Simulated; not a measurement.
Predict the output of the script below (unnamed code's Python interface).

The script, `run_random_alloy.py`:
```python
'''Random Al-W cells of 8 mixed sites, after relaxing atoms and volume at fixed cell shape.'''

from collections import Counter

import dft as az
import numpy as np


def fcc(a_site, a):
    return (
        az.Lattice.fcc(a)
        .space_group(225)
        .atom(a_site, [0, 0, 0])
        .primitive()
    )

A_FIRST, A_LAST = 4.05, 3.99


def run_phase(name, crystal):
    calc = (
        crystal.calculation()
        .scf(tolerance=1e-06)
        .basis(320)
        .functional('rpbe')
        .kpoints(spacing=0.26)
        .occupations('fermi_dirac', width=0.1)
        .band_table()  # levels at the mesh points
    )
    calc = calc.relax(force_tolerance=0.03, fix_cell=['shape'])
    return calc.run(threads=1, backend='cpu')


def volume_per_atom(outcome):
    return abs(np.linalg.det(outcome.lattice.cell_ang)) / len(outcome.lattice.sites)


def counts(outcome):
    return Counter(site.symbol for site in outcome.lattice.sites)

phases = {'Al': fcc('Al', A_FIRST), 'W': fcc('W', A_LAST)}
for k in [3]:
    a = A_FIRST + (A_LAST - A_FIRST) * k / 8
    supercell = fcc('Al', a).supercell(2).resolved()
    for seed in [42]:
        drawn = supercell.site_disorder().occupy('Al', Al=8 - k, W=k).random(seed=seed)
        phases[f'Al{8 - k}W{k} seed {seed}'] = drawn.crystal

done = {}
for name, crystal in phases.items():
    done[name] = run_phase(name, crystal)
    print(f'{name}: {done[name].report["energy_sigma0_ev"]:.4f} eV, {len(done[name].lattice.sites)} atoms')

# x is the share of the second element on the mixed sites; both end members stand on this same lattice
x = {name: counts(o)['W'] / (counts(o)['Al'] + counts(o)['W']) for name, o in done.items()}
first, last = min(x, key=x.get), max(x, key=x.get)
energy = {name: o.report['energy_sigma0_ev'] / len(o.lattice.sites) for name, o in done.items()}
volume = {name: volume_per_atom(o) for name, o in done.items()}
rows = []
for name in sorted(done, key=x.get):
    line = lambda table: (1 - x[name]) * table[first] + x[name] * table[last]
    rows.append((name, x[name], 1000 * (energy[name] - line(energy)), volume[name], 100 * (volume[name] / line(volume) - 1)))
print('| cell | x(W) | E_mix (meV/atom) | V (A^3/atom) | excess V (%) |')
print('| --- | --- | --- | --- | --- |')
for row in rows:
    print(f'| {row[0]} | {row[1]:.3f} | {row[2]:+.1f} | {row[3]:.3f} | {row[4]:+.2f} |')
```

```console
$ python run_random_alloy.py
DeckWarning: basis.ecutwfc = 320 eV is below the records' recommended 420 eV, and the density's cutoff is lower with it unless basis.ecutrho_ratio is high enough to keep the records' density cutoff: compare with a run at a higher cutoff
DeckWarning: scf.convergence.dr2_threshold = 1e-6 eV is looser than this run's default, which is 1e-7 eV or tighter. The error in the forces grows as the threshold's square root, so leave the key out unless less accurate forces are enough
DeckWarning: relax.cell: scf.convergence.dr2_threshold = 1e-6 eV is looser than the 1e-10 eV advised for a relaxation that steers and ends on the stress (1e-10 eV for each atom of the cell: 1). What [...]
Al: -540.4370 eV, 1 atoms
W: -10397.0722 eV, 1 atoms
DeckWarning: relax.cell: scf.convergence.dr2_threshold = 1e-6 eV is looser than the 8e-10 eV advised for a relaxation that steers and ends on the stress (1e-10 eV for each atom of the cell: 8). What [...]
Al5W3 seed 42: -33894.5349 eV, 8 atoms
| cell | x(W) | E_mix (meV/atom) | V (A^3/atom) | excess V (%) |
| --- | --- | --- | --- | --- |
| Al | 0.000 | +0.0 | 16.821 | +0.00 |
| Al5W3 seed 42 | 0.375 | -141.7 | 15.846 | -5.46 |
| W | 1.000 | +0.0 | 16.661 | +0.00 |
```
(Warnings from the package without file and line, shortened.)

These settings explore the input space; cutoff and mesh may be short of convergence. The cutoff lies under the one recommended for these potentials. Spin is left out of this run. For the metals among these phases the mesh is modest: differences between phases can be off by up to 40 meV an atom. Atoms and volume are relaxed with the cell's shape held, which in cells of lower than cubic symmetry can hide stresses and shift volumes. Spin-orbit coupling, which matters for elements this heavy, is left out. Cells of eight mixed sites are far from the random limit, and both end members stand on the same lattice, which need not be their own. Differences under about 40 meV an atom lie within the error of mesh and functional. The cells are prototypes set up for this calculation and needn't exist. Wall time of the script: 43 s on 1 thread of Arm Neoverse V2 (shared host), peak memory 0.49 GiB.
